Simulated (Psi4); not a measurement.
# CsI (SMILES [I][Cs]): HF/def2-TZVP (core potential)

Aim: the vertical ionisation energy of CsI at HF/def2-TZVP (core potential), from 2 runs. 

The results are computed with Psi4 1.11.

**1. The structure to begin with**

The species is CsI (2 atoms), typed as a singlet with charge 0. SMILES: `[I][Cs]`. The bond length is the measured one.

Bond lengths: I1–Cs2 3.315 Å.

**2. A single-point energy at HF/def2-TZVP (core potential)**

csi.xyz

```xyz
2
CsI
I      0.000000     0.000000     0.000000
Cs     0.000000     0.000000     3.315192
```

run.py

```python
import numpy as np
from ase.calculators.psi4 import Psi4
from ase.io import read

a = read('csi.xyz')
calc = Psi4(atoms=a, method='hf', basis='def2-TZVP', memory='1600MB', num_threads=1, charge=0, multiplicity=1, label='csi')
calc.psi4.set_options({'puream': True, 'e_convergence': 1e-09, 'd_convergence': 1e-08, 'scf_type': 'pk'})
a.calc = calc

print(f'energy: {a.get_potential_energy():.6f} eV')
```

Started as:

```sh
$ python run.py
```

csi.dat:

```text
=> Loading Basis Set <=

    Name: DEF2-TZVP
    Role: ORBITAL
    Keyword: BASIS

    !!!  WARNING: ECP capability is in beta. Please check occupations closely.  !!!

         ---------------------------------------------------------
                                   SCF
                              RHF Reference
                        1 Threads,   1525 MiB Core
         ---------------------------------------------------------

  ==> Geometry <==

    Molecular point group: c1
    Full point group: C_inf_v

    Geometry (in Angstrom), charge = 0, multiplicity = 1:

       Center              X                  Y                   Z               Mass
    ------------   -----------------  -----------------  -----------------  -----------------
         I            0.000000000000     0.000000000000    -1.695882453409   126.904471900000
         CS           0.000000000000     0.000000000000     1.619309546591   132.905451961000

  Running in c1 symmetry.

  Rotational constants: A = ************  B =      0.02363  C =      0.02363 [cm^-1]
  Rotational constants: A = ************  B =    708.33033  C =    708.33033 [MHz]
  Nuclear repulsion =   35.914925108636240

  Charge       = 0
  Multiplicity = 1
  Electrons    = 34
  Nalpha       = 17
  Nbeta        = 17

  ==> Algorithm <==

  SCF Algorithm Type is PK.
  DIIS enabled.
  MOM disabled.
  Fractional occupation disabled.
  Guess Type is SAD.
  Energy threshold   = 1.00e-09
  Density threshold  = 1.00e-08
  Integral threshold = 1.00e-12

  ==> Primary Basis <==

  Basis Set: DEF2-TZVP
    Blend: DEF2-TZVP
    Number of shells: 27
    Number of basis functions: 79
    Number of Cartesian functions: 91
    Spherical Harmonics?: true
    Max angular momentum: 3

  Core potential: DEF2-TZVP
    Number of shells: 8
    Number of ECP primitives: 39
    Number of ECP core electrons: 74
    Max angular momentum: 3

  ==> Integral Setup <==

  Using in-core PK algorithm.
   Calculation information:
      Number of atoms:                   2
      Number of AO shells:              27
      Number of primitives:             47
      Number of atomic orbitals:        91
      Number of basis functions:        79

      Integral cutoff                 1.00e-12
      Number of threads:                 1

  Performing in-core PK
  Using 9988760 doubles for integral storage.
  We computed 68948 shell quartets total.
  Whereas there are 71631 unique shell quartets.

  ==> DiskJK: Disk-Based J/K Matrices <==

    J tasked:                  Yes
    K tasked:                  Yes
    wK tasked:                  No
    Memory [MiB]:             1144
    Schwarz Cutoff:          1E-12

  Minimum eigenvalue in the overlap matrix is 5.3512407259E-03.
  Reciprocal condition number of the overlap matrix is 1.3940750209E-03.
    Using symmetric orthogonalization.

  ==> Pre-Iterations <==

  SCF Guess: Superposition of Atomic Densities via on-the-fly atomic UHF (no occupation information).

   -------------------------
    Irrep   Nso     Nmo
   -------------------------
     A         79      79
   -------------------------
    Total      79      79
   -------------------------

  ==> Iterations <==

                        Total Energy        Delta E     RMS |[F,P]|

   @RHF iter SAD:  -313.01718541977999   -3.13017e+02   0.00000e+00
   @RHF iter   1:  -316.43769110100635   -3.42051e+00   8.06436e-03 DIIS/ADIIS
   @RHF iter   2:  -316.58038377232754   -1.42693e-01   4.42722e-03 DIIS/ADIIS
   @RHF iter   3:  -316.61365258055832   -3.32688e-02   1.69139e-04 DIIS/ADIIS
   @RHF iter   4:  -316.61395788674690   -3.05306e-04   5.72300e-05 DIIS
   @RHF iter   5:  -316.61400423489596   -4.63481e-05   3.10114e-05 DIIS
   @RHF iter   6:  -316.61401157697168   -7.34208e-06   6.32407e-06 DIIS
   @RHF iter   7:  -316.61401255758676   -9.80615e-07   1.37628e-06 DIIS
   @RHF iter   8:  -316.61401257770598   -2.01192e-08   2.41301e-07 DIIS
   @RHF iter   9:  -316.61401257825139   -5.45413e-10   5.49165e-08 DIIS
   @RHF iter  10:  -316.61401257828356   -3.21734e-11   1.04637e-08 DIIS
   @RHF iter  11:  -316.61401257828476   -1.19371e-12   8.35192e-10 DIIS
  Energy and wave function converged.

  ==> Post-Iterations <==

    Orbital Energies [Eh]
    ---------------------

    Doubly Occupied:

       1A     -7.617676     2A     -5.466014     3A     -5.465833
       4A     -5.465833     5A     -2.160174     6A     -2.159943
       7A     -2.159943     8A     -2.159732     9A     -2.159732
      10A     -1.321495    11A     -0.775130    12A     -0.687757
      13A     -0.687757    14A     -0.676674    15A     -0.287984
      16A     -0.281245    17A     -0.281245

    Virtual:

      18A     -0.010526    19A      0.017665    20A      0.017665
      21A      0.027737    22A      0.040718    23A      0.040718
      24A      0.062392    25A      0.062392    26A      0.063974
      27A      0.088919    28A      0.124696    29A      0.124696
      30A      0.133885    31A      0.133885    32A      0.144214
      33A      0.352229    34A      0.352229    35A      0.352412
      36A      0.378546    37A      0.378546    38A      0.395576
      39A      0.441465    40A      0.441465    41A      0.480491
      42A      0.480491    43A      0.486588    44A      0.486588
      45A      0.497448    46A      0.509257    47A      0.509257
      48A      0.544252    49A      0.667237    50A      0.893228
      51A      1.231276    52A      1.231276    53A      1.231827
      54A      1.231827    55A      1.234218    56A      1.234218
      57A      1.254637    58A      1.517575    59A      1.517575
      60A      1.524380    61A      1.749835    62A      1.749835
      63A      1.788882    64A      1.788882    65A      1.865395
      66A      3.594051    67A      3.594051    68A      3.594343
      69A      3.594343    70A      3.595833    71A      3.595833
      72A      3.605607    73A      4.735296    74A     20.055905
      75A     35.326327    76A     35.326327    77A     35.333844
      78A     43.521394    79A    118.779930

    Final Occupation by Irrep:
              A
    DOCC [    17 ]
    NA   [    17 ]
    NB   [    17 ]

  @RHF Final Energy:  -316.61401257828476

   => Energetics <=

    Nuclear Repulsion Energy =             35.9149251086362398
    One-Electron Energy =                -625.4295447081392467
    Two-Electron Energy =                 272.9006070212182635
    Total Energy =                       -316.6140125782847576

Computation Completed

Properties will be evaluated at   0.000000,   0.000000,   0.000000 [a0]

Properties computed using the SCF density matrix

 Multipole Moments:

 ------------------------------------------------------------------------------------
     Multipole            Electronic (a.u.)      Nuclear  (a.u.)        Total (a.u.)
 ------------------------------------------------------------------------------------

 L = 1.  Multiply by 2.5417464519 to convert [e a0] to [Debye]
 Dipole X            :          0.0000000            0.0000000            0.0000000
 Dipole Y            :          0.0000000            0.0000000            0.0000000
 Dipole Z            :         57.4076117          -52.5783704            4.8292413
 Magnitude           :                                                    4.8292413

 ------------------------------------------------------------------------------------

	total time  =          2 seconds =       0.03 minutes
```

Standard output:

```text
Memory set to   1.490 GiB by Python driver.
  Threads set to 1 by Python driver.

  Memory set to   1.490 GiB by Python driver.
  Threads set to 1 by Python driver.
energy: -8615.506117 eV
```

Wall time 5.1 s (1 thread of AMD EPYC 7R43 (Zen 3), shared host); peak memory 0.28 GiB.

**3. The doublet cation**

csi.xyz is that of step 2.

calc.py

```python
import psi4

psi4.set_memory(1600000000)
psi4.set_num_threads(1)
psi4.set_output_file('output.dat', False)

with open('csi.xyz') as f:
    atoms = ''.join(f.readlines()[2:])
molecule = psi4.geometry('1 2\n' + atoms + 'symmetry c1\nno_reorient\nno_com')

psi4.set_options({
    'basis': 'def2-TZVP',
    'reference': 'uhf',
    'puream': True,
    'e_convergence': 1e-09,
    'd_convergence': 1e-08,
    'scf_type': 'pk',
    'maxiter': 200,
})

E, wfn = psi4.energy("hf", molecule=molecule, return_wfn=True)
print(f'total energy {E:.8f} hartree = {E * 27.211386:.5f} eV')
```

Started as:

```sh
$ python calc.py
```

output.dat:

```text
Psi4 1.11 release

   => Loading Basis Set <=

    Name: DEF2-TZVP
    Role: ORBITAL
    Keyword: BASIS

    !!!  WARNING: ECP capability is in beta. Please check occupations closely.  !!!

         ---------------------------------------------------------
                                   SCF
                              UHF Reference
                        1 Threads,   1525 MiB Core
         ---------------------------------------------------------

  ==> Geometry <==

    Molecular point group: c1
    Full point group: C_inf_v

    Geometry (in Angstrom), charge = 1, multiplicity = 2:

       Center              X                  Y                   Z               Mass
    ------------   -----------------  -----------------  -----------------  -----------------
         I            0.000000000000     0.000000000000     0.000000000000   126.904471900000
         CS           0.000000000000     0.000000000000     3.315192000000   132.905451961000

  Running in c1 symmetry.

  Rotational constants: A = ************  B =      0.01154  C =      0.01154 [cm^-1]
  Rotational constants: A = ************  B =    345.98481  C =    345.98481 [MHz]
  Nuclear repulsion =   35.914925108636240

  Charge       = 1
  Multiplicity = 2
  Electrons    = 33
  Nalpha       = 17
  Nbeta        = 16

  ==> Algorithm <==

  SCF Algorithm Type is PK.
  DIIS enabled.
  MOM disabled.
  Fractional occupation disabled.
  Guess Type is SAD.
  Energy threshold   = 1.00e-09
  Density threshold  = 1.00e-08
  Integral threshold = 1.00e-12

  ==> Primary Basis <==

  Basis Set: DEF2-TZVP
    Blend: DEF2-TZVP
    Number of shells: 27
    Number of basis functions: 79
    Number of Cartesian functions: 91
    Spherical Harmonics?: true
    Max angular momentum: 3

  Core potential: DEF2-TZVP
    Number of shells: 8
    Number of ECP primitives: 39
    Number of ECP core electrons: 74
    Max angular momentum: 3

  ==> Integral Setup <==

  Using in-core PK algorithm.
   Calculation information:
      Number of atoms:                   2
      Number of AO shells:              27
      Number of primitives:             47
      Number of atomic orbitals:        91
      Number of basis functions:        79

      Integral cutoff                 1.00e-12
      Number of threads:                 1

  Performing in-core PK
  Using 9988760 doubles for integral storage.
  We computed 68948 shell quartets total.
  Whereas there are 71631 unique shell quartets.

  ==> DiskJK: Disk-Based J/K Matrices <==

    J tasked:                  Yes
    K tasked:                  Yes
    wK tasked:                  No
    Memory [MiB]:             1144
    Schwarz Cutoff:          1E-12

  Minimum eigenvalue in the overlap matrix is 5.3512407259E-03.
  Reciprocal condition number of the overlap matrix is 1.3940750209E-03.
    Using symmetric orthogonalization.

  ==> Pre-Iterations <==

  SCF Guess: Superposition of Atomic Densities via on-the-fly atomic UHF (no occupation information).

   -------------------------
    Irrep   Nso     Nmo
   -------------------------
     A         79      79
   -------------------------
    Total      79      79
   -------------------------

  ==> Iterations <==

                        Total Energy        Delta E     RMS |[F,P]|

   @UHF iter SAD:  -313.01719400236107   -3.13017e+02   0.00000e+00
   @UHF iter   1:  -316.30213852356252   -3.28494e+00   5.93190e-03 DIIS/ADIIS
   @UHF iter   2:  -316.36591744059990   -6.37789e-02   2.48349e-03 DIIS/ADIIS
   @UHF iter   3:  -316.37415208571883   -8.23465e-03   2.17536e-04 DIIS/ADIIS
   @UHF iter   4:  -316.37449425205614   -3.42166e-04   6.78548e-05 DIIS
   @UHF iter   5:  -316.37452313558646   -2.88835e-05   2.86358e-05 DIIS
   @UHF iter   6:  -316.37452542521197   -2.28963e-06   3.78351e-06 DIIS
   @UHF iter   7:  -316.37452554941586   -1.24204e-07   7.46314e-07 DIIS
   @UHF iter   8:  -316.37452555573987   -6.32400e-09   2.27217e-07 DIIS
   @UHF iter   9:  -316.37452555634513   -6.05269e-10   6.34277e-08 DIIS
   @UHF iter  10:  -316.37452555639112   -4.59863e-11   1.81981e-08 DIIS
   @UHF iter  11:  -316.37452555639612   -5.00222e-12   5.01356e-09 DIIS
  Energy and wave function converged.

  ==> Post-Iterations <==

   @Spin Contamination Metric:   9.738516421E-03
   @S^2 Expected:                7.500000000E-01
   @S^2 Observed:                7.597385164E-01
   @S   Expected:                5.000000000E-01
   @S   Observed:                5.000000000E-01

    Orbital Energies [Eh]
    ---------------------

    Alpha Occupied:

       1A     -7.917585     2A     -5.780060     3A     -5.758135
       4A     -5.757769     5A     -2.470500     6A     -2.464743
       7A     -2.464285     8A     -2.446929     9A     -2.446817
      10A     -1.479134    11A     -1.083783    12A     -0.845830
      13A     -0.843068    14A     -0.842083    15A     -0.613743
      16A     -0.556825    17A     -0.553936

    Alpha Virtual:

      18A     -0.114370    19A     -0.078145    20A     -0.076213
      21A     -0.074612    22A     -0.060456    23A     -0.060318
      24A     -0.053129    25A     -0.049119    26A     -0.045089
      27A     -0.035108    28A     -0.012132    29A     -0.007210
      30A     -0.001303    31A     -0.001280    32A      0.017437
      33A      0.143378    34A      0.154596    35A      0.175830
      36A      0.176287    37A      0.177138    38A      0.177795
      39A      0.191322    40A      0.199657    41A      0.283856
      42A      0.299218    43A      0.319832    44A      0.332856
      45A      0.332876    46A      0.336625    47A      0.338882
      48A      0.368722    49A      0.489052    50A      0.674154
      51A      0.915837    52A      0.921917    53A      0.927378
      54A      0.935312    55A      0.937028    56A      0.965186
      57A      0.984197    58A      1.218541    59A      1.256417
      60A      1.263804    61A      1.447057    62A      1.447920
      63A      1.489414    64A      1.520742    65A      1.593735
      66A      3.287675    67A      3.290375    68A      3.293152
      69A      3.299097    70A      3.300403    71A      3.316560
      72A      3.323349    73A      4.441968    74A     19.899258
      75A     35.021449    76A     35.033208    77A     35.040647
      78A     43.224683    79A    118.484052

    Beta Occupied:

       1A     -7.909993     2A     -5.759253     3A     -5.757166
       4A     -5.756722     5A     -2.458782     6A     -2.455761
       7A     -2.455350     8A     -2.446644     9A     -2.446541
      10A     -1.479169    11A     -0.996430    12A     -0.843432
      13A     -0.842607    14A     -0.842167    15A     -0.539619
      16A     -0.536257

    Beta Virtual:

      17A     -0.205034    18A     -0.113846    19A     -0.076607
      20A     -0.076157    21A     -0.073511    22A     -0.059891
      23A     -0.059827    24A     -0.048756    25A     -0.046004
      26A     -0.044022    27A     -0.034158    28A     -0.007102
      29A     -0.005614    30A     -0.001101    31A     -0.001076
      32A      0.018489    33A      0.153774    34A      0.178652
      35A      0.191297    36A      0.192410    37A      0.199574
      38A      0.201722    39A      0.227791    40A      0.230810
      41A      0.300752    42A      0.308735    43A      0.327918
      44A      0.333429    45A      0.333436    46A      0.337618
      47A      0.338863    48A      0.372978    49A      0.493747
      50A      0.683613    51A      0.961933    52A      0.962222
      53A      0.962590    54A      0.963405    55A      0.964595
      56A      0.965795    57A      0.990387    58A      1.262002
      59A      1.267937    60A      1.269678    61A      1.486364
      62A      1.486461    63A      1.523248    64A      1.526432
      65A      1.603611    66A      3.295181    67A      3.297087
      68A      3.299541    69A      3.303359    70A      3.304674
      71A      3.316529    72A      3.323642    73A      4.453060
      74A     19.899255    75A     35.031882    76A     35.033738
      77A     35.041148    78A     43.227496    79A    118.484326

    Final Occupation by Irrep:
              A
    DOCC [    16 ]
    SOCC [     1 ]
    NA   [    17 ]
    NB   [    16 ]

  @UHF Final Energy:  -316.37452555639612

   => Energetics <=

    Nuclear Repulsion Energy =             35.9149251086362398
    One-Electron Energy =                -616.7277845467243651
    Two-Electron Energy =                 264.4383338816920173
    Total Energy =                       -316.3745255563961223

  UHF NO Occupations:
  HONO-2 :   15  A 1.9994689
  HONO-1 :   16  A 1.9962376
  HONO-0 :   17  A 1.0000000
  LUNO+0 :   18  A 0.0037624
  LUNO+1 :   19  A 0.0005311
  LUNO+2 :   20  A 0.0005230
  LUNO+3 :   21  A 0.0000271

Computation Completed

Properties will be evaluated at   0.000000,   0.000000,   0.000000 [a0]

Properties computed using the SCF density matrix

 Multipole Moments:

 ------------------------------------------------------------------------------------
     Multipole            Electronic (a.u.)      Nuclear  (a.u.)        Total (a.u.)
 ------------------------------------------------------------------------------------

 L = 1.  Multiply by 2.5417464519 to convert [e a0] to [Debye]
 Dipole X            :          0.0000000            0.0000000            0.0000000
 Dipole Y            :          0.0000001            0.0000000            0.0000001
 Dipole Z            :        -50.8189441           56.3832444            5.5643003
 Magnitude           :                                                    5.5643003

 ------------------------------------------------------------------------------------

	total time  =          3 seconds =       0.05 minutes
```

Standard output:

```text
Memory set to   1.490 GiB by Python driver.
  Threads set to 1 by Python driver.
total energy -316.37452556 hartree = -8608.98934 eV
```

Wall time 5.1 s (1 thread of AMD EPYC 7R43 (Zen 3), shared host); peak memory 0.27 GiB.

**4. Results**

Level: HF/def2-TZVP (core potential).

| quantity | value |
| --- | --- |
| singlet CsI: total energy | -316.61401 Eh |
| singlet CsI: dipole moment | 12.27 D |
| singlet CsI: HOMO energy | -7.65 eV |
| singlet CsI: LUMO energy | -0.29 eV |
| singlet CsI: HOMO–LUMO gap | 7.37 eV |
| doublet cation: total energy | -316.37453 Eh |
| doublet cation: HOMO energy (highest over α and β) | -14.59 eV |
| doublet cation: LUMO energy (lowest over α and β) | -5.58 eV |
| doublet cation: ⟨S²⟩ | 0.760 |
| vertical ionisation energy (to the doublet cation) | 6.517 eV |

What this shows: Removing an electron at fixed nuclei costs 6.52 eV (629 kJ/mol). The negative HOMO energy of the first species, 7.65 eV, lies 1.14 eV above that difference.
